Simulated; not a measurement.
# CsHg: what a guessed cell relaxes into, part 2 of 2

Where does this trial cell of CsHg go when cell and atoms are let free?

DFT PBE, scalar-relativistic, plane waves, PAW.

### Step 4. Full relaxation

The end of the coarse run is the new start.

File input.yaml:

```yaml
crystal:
  lattice:
    - [5.5781241824, 0.131296549, 0.0]
    - [-0.1525938879, 5.5775822076, 0.0]
    - [0.0, 0.0, 23.8]
  atoms:
    - { symbol: Cs, position: [0.0, 0.0, 0.2941176471] }
    - { symbol: Hg, position: [0.5, 0.5, 0.2941176471] }
  periodic: [true, true, false]
basis:
  ecutwfc: 420
kpoints:
  mp_grid: { grid: [10, 10, 1] }
hamiltonian:
  xc: pbe
scf:
  occupations: { method: gaussian, width: 0.1 }
output:
  forces: true
  stress: true
  eigenvalues: true
  write_density: true
  write_potential: true
  elf: true
  volumetric_format: npy
relax:
  adjacent_minimum: "off"
  f_tol: 0.01
  max_steps: 80
  cell: { stress_2d_tol: 0.02 }
```

On the command line:

```sh
$ dft run input.yaml --threads 1 --pin off --max-ram 2048MiB --backend cpu --events-out ev --progress --plain --runs-dir out
```

The program printed, cut to the lines that bear on the results:

```text
Warning: RAYON_NUM_THREADS=1 ignored (pool sized by the plan → 1); use --threads N
[...]
Pseudopotentials: kind: paw
Pseudopotential: Cs, paw, valence charge 9, recommended cutoff 420 eV (normal), Cs.paw
Pseudopotential: Hg, paw, valence charge 20, recommended cutoff 420 eV (normal), Hg.paw
Functional definition: PBE
[...]
Crystal: 2 atoms, lattice volume = 740.953 Å³
Basis set: ecut = 420 eV, 14499 PW (Γ), exchange–correlation on 80×80×320 points (8 copies of the dense FFT grid, shifted against one another)
Bands: 19, of which v1, the nominal top of the filled ones, is band 15 counted from 1 (14 counted from 0)
Symmetry: 8 space group operations
Space group: Cmmm (ITA 65), of the structure as read, at distance tolerance 9.0e-5 Å
k-points: 31 of 100
[...]
SCF iter   1: F=—  HF=-19484.159312 eV  |F-HF|=—  |Δ(HF+E_count)|=         —  Δρ=9.79e-4  dr2=2.94e-2  ethr=1.77e-3  ⟨swp⟩=13.5  Hψ=4750  notcnv=0
[...]
--- Forces (eV/Å), atoms counted from 1 ---
  atom   1  Cs     0.00000000     0.00000000     0.00000000
  atom   2  Hg    -0.00000000     0.00000000     0.00000000
[...]
--- 2D stress c σ (N/m, compression-positive) ---
        0.001274       0.000374       0.000000
        0.000374       0.001312       0.000000
        0.000000       0.000000       0.000000
  P = ½ c Tr σ = 0.0013 N/m
--- Band table (eV; the first three rows and the last of 31) ---
[... band rows left out ...]
[...]
  ° read free of the cell's end (the report's vacuum.weakly_bound_levels)
--- Relaxed structure (3 steps of the walk, 3 accepted, 1 SCFs on fresh bases) ---
  F+E_penalty+E_count = -19484.16197002 eV   max|allowed force component| = 4.970e-29 eV/Å   (the final SCF, on the basis selected at the relaxed cell)
  cell:  # Å, volume = 735.0810 Å³
    - [5.555705448084077, 0.1410475103768444, 0.0]
    - [-0.14171526227716447, 5.555688455132479, 0.0]
    - [0.0, 0.0, 23.8]
  atoms:
    - { symbol: Cs, position: [0.0, 0.0, 0.29411764710000005] }
    - { symbol: Hg, position: [0.5, 0.5000000000000001, 0.29411764710000005] }
```

Wall time 2.2 min (1 thread of Arm Neoverse V1, shared host); peak memory 0.9 GiB.

Step by step:

| step | energy from step 1 (eV/cell) | largest force component (eV/Å) | area (Å²) |
| --- | --- | --- | --- |
| 1 | 0.0000 | 0.0000 | 31.132 |
| 2 | 0.0000 | 0.0000 | 31.111 |
| 3 | -0.0003 | 0.0000 | 30.886 |
| 4 | -0.0002 | 0.0000 | 30.886 |

Step 1 is the start. The plane-wave basis is chosen anew at step 4, where the geometry repeats and the energy can jump.

|  | before | after |
| --- | --- | --- |
| a (Å) | 5.580 | 5.557 |
| b (Å) | 5.580 | 5.557 |
| γ (°) | 90.2 | 90.0 |
| area (Å²/atom) | 15.57 | 15.44 |
| thickness between outermost nuclei (Å) | 0.00 | 0.00 |
| shortest distance (Å) | 3.938 | 3.930 |
| layer group | cmmm (No. 47) | p4/mmm (No. 61) |

Density in a lattice plane of the grid's cell (edges 5.56 and 5.56 Å, at 0.294 of the third edge), which holds Cs and Hg.

Ten even steps from '0' (-0.05 e/Å³) to '9' (17.61 e/Å³):
```
000000000000000000000000
000000000000000000000000
000000000000000000000000
000000000000000000000000
000000000000000000000000
000000000000000000000000
000000000001110000000000
000000000023332000000000
000000000146764100000000
000000000258985200000000
000000000146764100000000
000000000023332000000000
000000000001110000000000
000000000000000000000000
000000000000000000000000
000000000000000000000000
000000000000000000000000
000000000000000000000000
000000000000000000000000
000000000000000000000000
```
Columns run along the first of these edges and rows up along the second, over one cell in 24 and 20 even steps from the bottom left corner. Atoms in the plane (fractional): Cs at (0.00, 0.00), Hg at (0.50, 0.50).

ELF in the same plane.

Values, 12 rows by 12 columns:
```
0.38 0.75 0.87 0.47 0.08 0.12 0.20 0.12 0.08 0.47 0.87 0.75
0.88 0.87 0.66 0.14 0.09 0.23 0.30 0.23 0.09 0.14 0.66 0.87
0.63 0.47 0.14 0.07 0.25 0.35 0.35 0.35 0.25 0.07 0.14 0.47
0.10 0.08 0.09 0.25 0.34 0.37 0.40 0.37 0.34 0.25 0.09 0.08
0.10 0.12 0.23 0.35 0.37 0.49 0.55 0.49 0.37 0.35 0.23 0.12
0.17 0.20 0.30 0.35 0.40 0.55 0.82 0.55 0.40 0.35 0.30 0.20
0.10 0.12 0.23 0.35 0.37 0.49 0.55 0.49 0.37 0.35 0.23 0.12
0.10 0.08 0.09 0.25 0.34 0.37 0.40 0.37 0.34 0.25 0.09 0.08
0.63 0.47 0.14 0.07 0.25 0.35 0.35 0.35 0.25 0.07 0.14 0.47
0.88 0.87 0.66 0.14 0.09 0.23 0.30 0.23 0.09 0.14 0.66 0.87
0.38 0.75 0.87 0.47 0.08 0.12 0.20 0.12 0.08 0.47 0.87 0.75
0.04 0.38 0.88 0.63 0.10 0.10 0.17 0.10 0.10 0.63 0.88 0.38
```
Columns run along the first of these edges and rows up along the second, over one cell in 12 and 12 even steps from the bottom left corner. Atoms in the plane (fractional): Cs at (0.00, 0.00), Hg at (0.50, 0.50).

Both are smooth fields of the valence electrons: close to the nuclei they are not physical.

### Step 5. Changing settings: ecutrho_ratio 8, mp_grid.grid [15, 15, 1]

File input.yaml:

```yaml
crystal:
  lattice:
    - [5.5557054481, 0.1410475104, 0.0]
    - [-0.1417152623, 5.5556884551, 0.0]
    - [0.0, 0.0, 23.8]
  atoms:
    - { symbol: Cs, position: [0.0, 0.0, 0.2941176471] }
    - { symbol: Hg, position: [0.5, 0.5, 0.2941176471] }
  periodic: [true, true, false]
basis:
  ecutwfc: 420
  ecutrho_ratio: 8
kpoints:
  mp_grid: { grid: [15, 15, 1] }
hamiltonian:
  xc: pbe
scf:
  occupations: { method: gaussian, width: 0.1 }
output:
  forces: true
  eigenvalues: true
  stress: true
```

On the command line:

```sh
$ dft run input.yaml --threads 1 --pin off --max-ram 2048MiB --backend cpu --events-out ev --progress --plain --runs-dir out
```

The program printed, cut to the lines that bear on the results:

```text
Warning: RAYON_NUM_THREADS=1 ignored (pool sized by the plan → 1); use --threads N
[...]
[... 4 set-up lines as earlier in the session ...]
[...]
Crystal: 2 atoms, lattice volume = 735.081 Å³
Basis set: ecut = 420 eV, 14355 PW (Γ), exchange–correlation on 108×108×450 points (8 copies of the dense FFT grid, shifted against one another)
Bands: 19, of which v1, the nominal top of the filled ones, is band 15 counted from 1 (14 counted from 0)
[... 2 set-up lines as earlier in the session ...]
k-points: 64 of 225
[...]
SCF iter   1: F=—  HF=-19484.160487 eV  |F-HF|=—  |Δ(HF+E_count)|=         —  Δρ=9.98e-4  dr2=3.05e-2  ethr=1.77e-3  ⟨swp⟩=14.2  Hψ=10153  notcnv=0
[...]
SCF iter   7: F=-19484.162651 eV  HF=-19484.162651 eV  |F-HF|=5.76e-8  |Δ(HF+E_count)|=   2.39e-7  Δρ=2.54e-6  dr2=9.35e-8  ethr=3.45e-10  ⟨swp⟩=11.6  Hψ=8505  notcnv=0
[...]
SCF converged after 7 iterations
Free energy (F): -19484.162651 eV
[...]
E sigma→0 (E₀):  -19484.156361 eV
Entropy (-TS):   -0.012579 eV (-6.290 meV/atom)
Fermi energy:    -1.855254 eV
[...]
--- Forces (eV/Å), atoms counted from 1 ---
  atom   1  Cs    -0.00000000     0.00000000     0.00000000
  atom   2  Hg     0.00000000     0.00000000     0.00000000
[...]
--- 2D stress c σ (N/m, compression-positive) ---
       -0.000133       0.000376       0.000000
        0.000376      -0.000094       0.000000
        0.000000       0.000000       0.000000
  P = ½ c Tr σ = -0.0001 N/m
--- Band table (eV; the first three rows and the last of 64) ---
[... band rows left out ...]
[...]
  ° read free of the cell's end (the report's vacuum.weakly_bound_levels)
```

It took 64 s on 1 thread of Arm Neoverse V1, shared host; peak memory 1.5 GiB.

| run | ending | energy change | gap (eV) | force (eV/Å) | cycles | time |
| --- | --- | --- | --- | --- | --- | --- |
| step 4 | converged | 0 | 0.00 | 0.00 | - | 2.2 min |
| variant | converged | -0.3 meV/atom | 0.00 | 0.00 | 7 | 64 s |

Changing the numerical grids and k-point mesh leaves the energy as it was (-0.3 meV/atom).

### Step 6. Results

The summary covers parts 1 to 2. Changes of volume or cell count from the first structure of part 1.

```
                              quantity                                value
symmetry at the end (tolerance 0.05 Å)          layer group p4/mmm (No. 61)
                          relaxed cell  a = 5.557 Å, b = 5.557 Å, γ = 90.0°
                                  area                        15.44 Å²/atom
    thickness between outermost nuclei                               0.00 Å
              energy over the elements                        +0.03 eV/atom
                       gap on the mesh                         none (metal)
```

The symmetry goes from layer group cmmm (No. 47) to layer group p4/mmm (No. 61) (read at 0.05 Å; 0.001 Å gives cmmm (No. 47)), and the area per atom shrinks by 6.6 % from the first guess. The formation energy of this structure is too near zero to say whether it is bound against the elements. No finished test with a distortion of lower symmetry is shown, so the end may be a saddle point. Spin-orbit coupling is left out for Hg. 
